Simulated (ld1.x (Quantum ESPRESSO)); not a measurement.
# A PAW potential for erbium, from input to tests

Task: generate the file, and judge it by its errors in other configurations, its logarithmic derivatives, its ghosts and its cutoff.

Method: ld1.x (Quantum ESPRESSO) 7.5, LDA (PW92), scalar-relativistic.

### Step 1. Starting point

Typed settings, in words:

* element: erbium (Er, Z = 68)
* type: PAW
* frozen core: [Kr] 4d10
* valence charge: 22
* reference configuration: 4f12 5s2 5p6 5d0 6s2 6p0
* partial waves: 5s (bound): rcut 2.05, rcutus 2.65 bohr; 6s (bound): rcut 2.05, rcutus 2.65 bohr; 5p (bound): rcut 2.00, rcutus 2.45 bohr; 6p (bound, empty): rcut 2.00, rcutus 2.45 bohr; 5d (bound, empty): rcut 3.60, rcutus 4.00 bohr; 5d channel at 0.4 Ry: rcut 3.60, rcutus 4.00 bohr; 4f (bound): rcut 0.80, rcutus 1.00 bohr; 4f channel at 0.1 Ry: rcut 0.80, rcutus 1.00 bohr
* local potential: all-electron potential smoothed inside 0.75 bohr (lloc = -1)
* core correction: Bessel-smoothed model core inside 0.60 bohr
* augmentation charge: BESSEL, radius 0.85 bohr

The outer shells as boxes (Hund's rule for the drawing; the calculation is spin-unpolarised):

```
[Kr] core
4d [↑↓][↑↓][↑↓][↑↓][↑↓]
4f [↑↓][↑↓][↑↓][↑↓][↑↓][↑ ][↑ ]
5s [↑↓]
5p [↑↓][↑↓][↑↓]
5d [  ][  ][  ][  ][  ]
6s [↑↓]
6p [  ][  ][  ]
```

### Step 2. Generation

Er.in reads:

```
 &input
   title='Er', zed=68., rel=1, dft='PW', iswitch=3,
   config='[Xe] 4f12 5d0 6s2 6p0',
   nld=4, rlderiv=4.35, eminld=-6.0, emaxld=5.0, deld=0.02
 /
 &inputp
   pseudotype=3, lpaw=.true., tm=.true., lloc=-1, rcloc=0.75,
   nlcc=.true., new_core_ps=.true., rcore=0.60,
   which_augfun='BESSEL', rmatch_augfun=0.85,
   file_pseudopw='Er.UPF', file_wfcaegen='ae.wfc', file_wfcncgen='nc.wfc', file_beta='beta', file_chi='chi', file_wfcusgen='us.wfc'
 /
8
5S  1  0   2.00   0.00  2.05  2.65  0.0
6S  2  0   2.00   0.00  2.05  2.65  0.0
5P  2  1   6.00   0.00  2.00  2.45  0.0
6P  3  1   0.00   0.00  2.00  2.45  0.0
5D  3  2   0.00   0.00  3.60  4.00  0.0
5D  3  2   0.00   0.40  3.60  4.00  0.0
4F  4  3  12.00   0.00  0.80  1.00  0.0
4F  4  3   0.00   0.10  0.80  1.00  0.0
 &test
   configts(1)='4f12 5s2 5p6 5d0 6s2 6p0'
 /
```

Command:

```console
$ ld1.x < Er.in > Er.out
```

The output, Er.out (without the banner and most projector matrices):

```text
     Program LD1 v.7.5
     --------------------------- All-electron run ----------------------------

     Er
     scalar relativistic calculation

     atomic number is 68.00
     dft =PW   lsd =0 sic =0 latt =0  beta=0.20 tr2=1.0E-14
     Exchange-correlation= PW
                           (   1   4   0   0   0   0   0)
     mesh =1267 r(mesh) = 100.03222 a.u. xmin = -7.00 dx = 0.01250
     1 Ry =  13.60569312 eV, c = 137.03599908

     n l     nl                  e(Ry)          e(Ha)          e(eV)
     1 0     1S 1( 2.00)     -4213.3430     -2106.6715    -57325.4523
     2 0     2S 1( 2.00)      -707.9059      -353.9529     -9631.5498
     2 1     2P 1( 6.00)      -626.3537      -313.1768     -8521.9759
     3 0     3S 1( 2.00)      -158.5735       -79.2868     -2157.5024
     3 1     3P 1( 6.00)      -133.7693       -66.8847     -1820.0246
     4 0     4S 1( 2.00)       -31.2352       -15.6176      -424.9764
     4 1     4P 1( 6.00)       -23.0735       -11.5367      -313.9309
     3 2     3D 1(10.00)      -102.6669       -51.3335     -1396.8545
     5 0     5S 1( 2.00)        -3.8237        -1.9118       -52.0237
     5 1     5P 1( 6.00)        -1.9498        -0.9749       -26.5290
     4 2     4D 1(10.00)       -12.1420        -6.0710      -165.2007
     4 3     4F 1(12.00)        -0.2467        -0.1234        -3.3571
     5 2     5D 1( 0.00)        -0.0793        -0.0396        -1.0783
     6 0     6S 1( 2.00)        -0.2929        -0.1465        -3.9857
     6 1     6P 1( 0.00)        -0.0869        -0.0434        -1.1821

     final scf error:  4.7E-16 reached in  33 iterations

     Etot =  -26156.218164 Ry,  -13078.109082 Ha, -355873.477591 eV

     Ekin =   28354.541356 Ry,   14177.270678 Ha,  385783.188329 eV
     Encl =  -64212.190631 Ry,  -32106.095316 Ha, -873651.360484 eV
     Eh   =   10240.155640 Ry,    5120.077820 Ha,  139324.415163 eV
     Exc  =    -538.724528 Ry,    -269.362264 Ha,   -7329.720600 eV

     normalization and overlap integrals

     s(1S/1S) =  1.000000  <r> =   0.0204  <r2> =    0.0006  r(max) =   0.0128
     s(2S/2S) =  1.000000  <r> =   0.0865  <r2> =    0.0088  r(max) =   0.0728
     s(2P/2P) =  1.000000  <r> =   0.0767  <r2> =    0.0072  r(max) =   0.0596
     s(3S/3S) =  1.000000  <r> =   0.2256  <r2> =    0.0581  r(max) =   0.2081
     s(3P/3P) =  1.000000  <r> =   0.2247  <r2> =    0.0585  r(max) =   0.2030
     s(4S/4S) =  1.000000  <r> =   0.5084  <r2> =    0.2919  r(max) =   0.4750
     s(4P/4P) =  1.000000  <r> =   0.5394  <r2> =    0.3312  r(max) =   0.4931
     s(3D/3D) =  1.000000  <r> =   0.2039  <r2> =    0.0488  r(max) =   0.1662
     s(5S/5S) =  1.000000  <r> =   1.2525  <r2> =    1.7697  r(max) =   1.1113
     s(5P/5P) =  1.000000  <r> =   1.4986  <r2> =    2.5675  r(max) =   1.2751
     s(4D/4D) =  1.000000  <r> =   0.5840  <r2> =    0.3963  r(max) =   0.5120
     s(4F/4F) =  1.000001  <r> =   0.8323  <r2> =    0.9759  r(max) =   0.5056
     s(5D/5D) =  1.000000  <r> =   3.5344  <r2> =   16.2915  r(max) =   2.1287
     s(6S/6S) =  1.000000  <r> =   3.9623  <r2> =   17.9335  r(max) =   3.2969
     s(6P/6P) =  1.000000  <r> =   5.7727  <r2> =   38.5593  r(max) =   4.7374

     ------------------------ End of All-electron run ------------------------

     --------------------- Generating PAW atomic setup --------------------

      Generating local potential from pseudized AE potential:
      Matching radius rcloc =   0.7500

      Local pseudo, rcloc= 0.745 Estimated cut-off energy=    44.61 Ry

      Computing core charge for nlcc:

       r > 0.60 : true rho core
      Core charge pseudized with two Bessel functions
      Integrated core pseudo-charge :  25.59
      Wfc-us  5S rcutus= 2.666  Estimated cut-off energy=     8.26 Ry
      Wfc-us  6S rcutus= 2.666  Estimated cut-off energy=    16.82 Ry
      Wfc-us  5P rcutus= 2.473  Estimated cut-off energy=    13.99 Ry
      Wfc-us  6P rcutus= 2.473  Estimated cut-off energy=    26.06 Ry
      Wfc-us  5D rcutus= 3.977  Estimated cut-off energy=     7.23 Ry
      Wfc-us  5D rcutus= 3.977  Estimated cut-off energy=    13.03 Ry
      Wfc-us  4F rcutus= 1.006  Estimated cut-off energy=   155.68 Ry
      Wfc-us  4F rcutus= 1.006  Estimated cut-off energy=   157.98 Ry

     Required augmentation: BESSEL   radius:    0.850000
     Suggested rho cutoff for augmentation: 211.63 Ry

     Estimated PAW energy = -869.618997 Ryd

     The PAW screened D coefficients
     5.42069    11.23782     0.00000     0.00000     0.00000     0.00000
     0.00000     0.00000
    11.23782    15.19606     0.00000     0.00000     0.00000     0.00000
     0.00000     0.00000
     0.00000     0.00000     1.45558     1.76769     0.00000     0.00000
     0.00000     0.00000
     0.00000     0.00000     1.76769     1.16565     0.00000     0.00000
     0.00000     0.00000
     0.00000     0.00000     0.00000     0.00000    -0.06700     0.07514
     0.00000     0.00000
     0.00000     0.00000     0.00000     0.00000     0.07514     0.03000
     0.00000     0.00000
     0.00000     0.00000     0.00000     0.00000     0.00000     0.00000
    -2.33096    -1.32898
     0.00000     0.00000     0.00000     0.00000     0.00000     0.00000
    -1.32898    -0.75616

     The PAW descreened D coefficients (US)
    31.31694   -17.62923     0.00000     0.00000     0.00000     0.00000
     0.00000     0.00000
   -17.62923   -23.16304     0.00000     0.00000     0.00000     0.00000
     0.00000     0.00000
     0.00000     0.00000    18.31342    -7.17164     0.00000     0.00000
     0.00000     0.00000
     0.00000     0.00000    -7.17164    -6.48870     0.00000     0.00000
     0.00000     0.00000
     0.00000     0.00000     0.00000     0.00000    21.39745     5.51910
     0.00000     0.00000
     0.00000     0.00000     0.00000     0.00000     5.51910    -9.09727
     0.00000     0.00000
     0.00000     0.00000     0.00000     0.00000     0.00000     0.00000
    23.38365    13.90263
     0.00000     0.00000     0.00000     0.00000     0.00000     0.00000
    13.90263     8.26795

     ------------------- End of pseudopotential generation -------------------

     [... the all-electron block is printed once more ...]


     Computing logarithmic derivative in   4.36781

       Warning: n=3, l=2 expected 0 nodes, found 1
       Setting wfc to zero for this iteration
       (This warning will only be printed once per wavefunction)

       Zero norm: self consistency problem; state:  4 (l=  2, j=0.0)
     Computing logarithmic derivative in   4.36781
     Computing the partial wave expansion
     R is outside the sphere for l=    0 j= 0.00
     R is outside the sphere for l=    0 j= 0.00
     R is outside the sphere for l=    1 j= 0.00
     R is outside the sphere for l=    1 j= 0.00
     R is outside the sphere for l=    2 j= 0.00
     R is outside the sphere for l=    2 j= 0.00
     R is outside the sphere for l=    3 j= 0.00
     R is outside the sphere for l=    3 j= 0.00

     ---------------------- Testing the pseudopotential ----------------------

     Er
     scalar relativistic calculation

     atomic number is 68.00   valence charge is 22.00
     dft = SLA  PW   NOGX NOGC   lsd =0 sic =0 latt =0  beta=0.20 tr2=1.0E-14
     mesh =1267 r(mesh) = 100.03222 xmin = -7.00 dx = 0.01250

     n l     nl             e AE (Ry)        e PS (Ry)    De AE-PS (Ry)
     4 3     4F   1(12.00)       -0.24675       -0.24696        0.00022
     1 0     5S   1( 2.00)       -3.82367       -3.82388        0.00021
     2 1     5P   1( 6.00)       -1.94984       -1.95002        0.00017
     3 2     5D   1( 0.00)       -0.07925       -0.07925        0.00000
     2 0     6S   1( 2.00)       -0.29294       -0.29299        0.00005
     3 1     6P   1( 0.00)       -0.08688       -0.08692        0.00004

     eps = 9.6E-15  iter = 16

     Etot =  -26156.218164 Ry,  -13078.109082 Ha, -355873.477591 eV
     Etotps =  -869.618803 Ry,    -434.809401 Ha,  -11831.766564 eV

     Ekin =     718.359619 Ry,     359.179809 Ha,    9773.780528 eV
     Encl =   -1422.872352 Ry,    -711.436176 Ha,  -19359.164572 eV
     Ehrt =     373.618029 Ry,     186.809015 Ha,    5083.332254 eV
     Ecxc =    -538.724099 Ry,    -269.362050 Ha,   -7329.714775 eV
     (Ecc =     -99.935355 Ry,     -49.967678 Ha,   -1359.689776 eV)

     ---------------------- End of pseudopotential test ----------------------
```

Run time: 3.3 s. Hardware: 1 thread of AMD EPYC 9R45, shared host. This counts the later configuration tests of the new file too.

All-electron and pseudo partial waves u(r) = r·R(r), from the program's wave files:

| r (bohr) | 6s AE | 6s PS |
| --- | --- | --- |
| 0.200 | 0.0853 | 0.3448 |
| 0.400 | -0.1540 | 0.6278 |
| 0.600 | 0.0131 | 0.8016 |
| 0.800 | 0.2032 | 0.8437 |
| 1.000 | 0.2529 | 0.7599 |
| 1.200 | 0.1922 | 0.5804 |
| 1.400 | 0.0765 | 0.3490 |
| 1.600 | -0.0550 | 0.1113 |
| 1.800 | -0.1802 | -0.0973 |
| 2.000 | -0.2890 | -0.2586 |
| 2.200 | -0.3775 | -0.3712 |
| 2.400 | -0.4461 | -0.4459 |
| 2.600 | -0.4963 | -0.4964 |
| 2.800 | -0.5306 | -0.5306 |
| 3.000 | -0.5513 | -0.5513 |
| 3.200 | -0.5609 | -0.5609 |
| 3.400 | -0.5614 | -0.5614 |
| 3.600 | -0.5546 | -0.5546 |
| 3.800 | -0.5420 | -0.5420 |
| 4.000 | -0.5249 | -0.5249 |
| 4.200 | -0.5046 | -0.5046 |
| 4.400 | -0.4818 | -0.4818 |
| 4.600 | -0.4575 | -0.4575 |
| 4.800 | -0.4322 | -0.4322 |
| 5.000 | -0.4066 | -0.4066 |
| 5.200 | -0.3809 | -0.3809 |

(Continued in part 2 of 2.)
